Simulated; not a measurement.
# Th2Te (antifluorite): a single-point run

Wanted: a converged single-point run for Th2Te (antifluorite), and a check of what comes out. The structure is shown as the input types it.

Method: DFT LDA, scalar-relativistic, plane waves, PAW.

### Step 1. The structure to begin with

Symmetry: Fm-3m, No. 225, cubic system. The conventional cell has a = 7.300 Å, b = 7.300 Å, c = 7.300 Å, α = 90.00°, β = 90.00°, γ = 90.00°. Th (site symmetry -43m) is surrounded by 4 Te at 3.16 Å. Te (site symmetry m-3m) is surrounded by 8 Th at 3.16 Å.

As a file:

```
CELL_PARAMETERS angstrom
0.00000 3.64992 3.64992
3.64992 0.00000 3.64992
3.64992 3.64992 0.00000
ATOMIC_POSITIONS crystal
Th 0.25000 0.25000 0.25000
Th 0.75000 0.75000 0.75000
Te 0.00000 0.00000 0.00000
```

### Step 2. Running it

input.yaml

```yaml
crystal:
  lattice:
    - [0.0, 3.6499154895, 3.6499154895]
    - [3.6499154895, 0.0, 3.6499154895]
    - [3.6499154895, 3.6499154895, 0.0]
  atoms:
    - { symbol: Th, position: [0.25, 0.25, 0.25] }
    - { symbol: Th, position: [0.75, 0.75, 0.75] }
    - { symbol: Te, position: [0.0, 0.0, 0.0] }
basis:
  ecutwfc: 420
  ecutrho_ratio: 4
kpoints:
  mp_grid: { grid: [8, 8, 8] }
hamiltonian:
  xc: lda
scf:
  occupations: { method: gaussian, width: 0.05 }
  max_iter: 100
output:
  forces: true
  stress: true
ENCUT: 400
```

Command:

```
$ dft run input.yaml --threads 4 --pin off --max-ram 4096MiB --backend cpu --events-out ev --progress --plain --runs-dir out
```

Q: Will this input give a usable result? If not, why, and what should change?

Nothing was computed: the input was turned down at the start. It says: «line 23 column 1: unknown field `ENCUT`, expected one of crystal, accuracy, basis, kpoints, hamiltonian, magnetization, ...»

In the input, ENCUT is 400. A setting was typed under another program's name, or in the wrong section.

What to do: delete ENCUT.

The run behind this (3 atoms in its input) lasted 0.02 s of wall time on 4 threads (processor not recorded). The program was a development build.
